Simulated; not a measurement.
# Si8HW4C12 interface cell: relaxing the atoms and single point, part 2 of 2

Aim: for Si8HW4C12 interface cell, 2 runs in a chain (relaxing the atoms and single point).

DFT PBE, scalar-relativistic, plane waves, PAW. Earlier steps stand in the parts before.

### Step 3. Single point: mesh 24×24×1

It takes the final geometry of step 2.

Contents of input.yaml:

```yaml
crystal:
  lattice:
    - [3.081, 0.0, 0.0]
    - [-1.5405, 2.6682242691, 0.0]
    - [0.0, 0.0, 42.6190625]
  atoms:
    - { symbol: H, position: [0.0, 0.0, 0.1380304443] }
    - { symbol: C, position: [0.0, 0.0, 0.1639622217] }
    - { symbol: Si, position: [0.3333333333, 0.6666666667, 0.1781576846] }
    - { symbol: C, position: [0.3333333333, 0.6666666667, 0.2227344018] }
    - { symbol: Si, position: [0.0, 0.0, 0.2376742441] }
    - { symbol: C, position: [0.0, 0.0, 0.2821058469] }
    - { symbol: Si, position: [0.6666666667, 0.3333333333, 0.2971373612] }
    - { symbol: C, position: [0.6666666667, 0.3333333333, 0.341723022] }
    - { symbol: Si, position: [0.0, 0.0, 0.3565982557] }
    - { symbol: C, position: [0.0, 0.0, 0.4010446434] }
    - { symbol: Si, position: [0.3333333333, 0.6666666667, 0.4160689211] }
    - { symbol: C, position: [0.3333333333, 0.6666666667, 0.4606586132] }
    - { symbol: Si, position: [0.0, 0.0, 0.4755192045] }
    - { symbol: C, position: [0.0, 0.0, 0.5199922994] }
    - { symbol: Si, position: [0.6666666667, 0.3333333333, 0.5349023796] }
    - { symbol: C, position: [0.6666666667, 0.3333333333, 0.5797802891] }
    - { symbol: Si, position: [0.0, 0.0, 0.5967602168] }
    - { symbol: C, position: [0.6666666667, 0.3333333333, 0.6376171959] }
    - { symbol: W, position: [0.0, 0.0, 0.6630884233] }
    - { symbol: C, position: [0.6666666667, 0.3333333333, 0.697977198] }
    - { symbol: W, position: [0.0, 0.0, 0.7295649008] }
    - { symbol: C, position: [0.6666666667, 0.3333333333, 0.7628880335] }
    - { symbol: W, position: [0.0, 0.0, 0.7954001021] }
    - { symbol: C, position: [0.6666666667, 0.3333333333, 0.8289672569] }
    - { symbol: W, position: [0.0, 0.0, 0.8598828111] }
scf:
  occupations: { method: gaussian, width: 0.05 }
output:
  forces: true
  stress: false
  eigenvalues: true
kpoints:
  mp_grid: { grid: [24, 24, 1] }
hamiltonian:
  xc: pbe
efield:
  axis: 3
  dipole_correction: true
```

Command:

```
> dft run input.yaml --threads 4 --pin off --max-ram 14336MiB --backend cpu --events-out ev --progress --plain --runs-dir out
```

Output, shortened:

```text
Warning: RAYON_NUM_THREADS=4 ignored (pool sized by the plan → 4); use --threads N
[...]
Pseudopotentials: kind: paw
Pseudopotential: H, paw, valence charge 1, recommended cutoff 420 eV (normal), H.paw
Pseudopotential: C, paw, valence charge 4, recommended cutoff 420 eV (normal), C.paw
Pseudopotential: Si, paw, valence charge 4, recommended cutoff 420 eV (normal), Si.paw
Pseudopotential: W, paw, valence charge 14, recommended cutoff 420 eV (normal), W.paw
Functional definition: PBE
[...]
Crystal: 25 atoms, lattice volume = 350.363 Å³
Basis set: ecut = 420 eV, 6791 PW (Γ), exchange–correlation on 48×48×576 points (8 copies of the dense FFT grid, shifted against one another)
Bands: 94, of which v1, the nominal top of the filled ones, is band 69 counted from 1 (68 counted from 0)
Symmetry: 6 space group operations
Space group: P3m1 (ITA 156), of the structure as read, at distance tolerance 7.0e-5 Å
k-points: 61 of 576 (time reversal used)
[...]
WARN: efield: at this solve's end the planar-averaged density reaches 2.19e-3 e/Å³ inside the ramp window [0.9255, 0.0724] (bound 1e-5 e/Å³); the window's nearer edge stands 2.80 Å from this solve's nearest atom along the axis. Its work functions, free energy, forces, stress, dipole, [...]
SCF converged after 22 iterations
Free energy (F): -49651.827979 eV
[...]
E sigma→0 (E₀):  -49651.824649 eV
Entropy (-TS):   -0.006661 eV (-0.266 meV/atom)
Fermi energy:    9.170913 eV
Dipole field:    D = -0.064303 V/Å  (p = -0.124504 e·Å, saw-weighted, corrected)
Work function:   Φ+ = 5.0628 eV (in doubt: plateau slope 2.4e-1 eV/Å)   Φ− = 2.3552 eV
Levels:          The Fermi level and band energies are counted from a zero that moves with the ramp; work functions are not
Vacuum region:   at the solve's end the planar-averaged density reaches 2.19e-3 e/Å³ inside the ramp window [0.9255, 0.0724] (bound 1e-5 e/Å³)
[...]
--- Forces (eV/Å), atoms counted from 1 ---
  atom   1  H      0.00000000    -0.00000000     0.00047555
  atom   2  C     -0.00000000     0.00000000    -0.00227238
  atom   3  Si     0.00000000    -0.00000000    -0.00137193
  atom   4  C      0.00000000    -0.00000000     0.00338052
  atom   5  Si    -0.00000000     0.00000000    -0.00164941
  atom   6  C      0.00000000    -0.00000000     0.00089584
  atom   7  Si    -0.00000000     0.00000000    -0.00110738
  atom   8  C      0.00000000     0.00000000     0.00001144
[...]
--- Band table (eV; the first three rows and the last of 61) ---
[...]
```

Wall time 1.7 min (4 threads of Intel Xeon Platinum 8488C (Sapphire Rapids), shared host); peak memory 1.9 GiB.

### Step 4. The runs side by side

This closing draws on all 2 parts.

```
step   k mesh  energy (eV)  gap on the mesh (eV)     time
   2  18×18×1   -49651.826                  0.00  9.5 min
   3  24×24×1   -49651.825                  0.00  1.7 min
```

Totals of different systems or levels have different zeros; only balanced differences at one level mean anything.

The runs treat W without spin-orbit coupling.
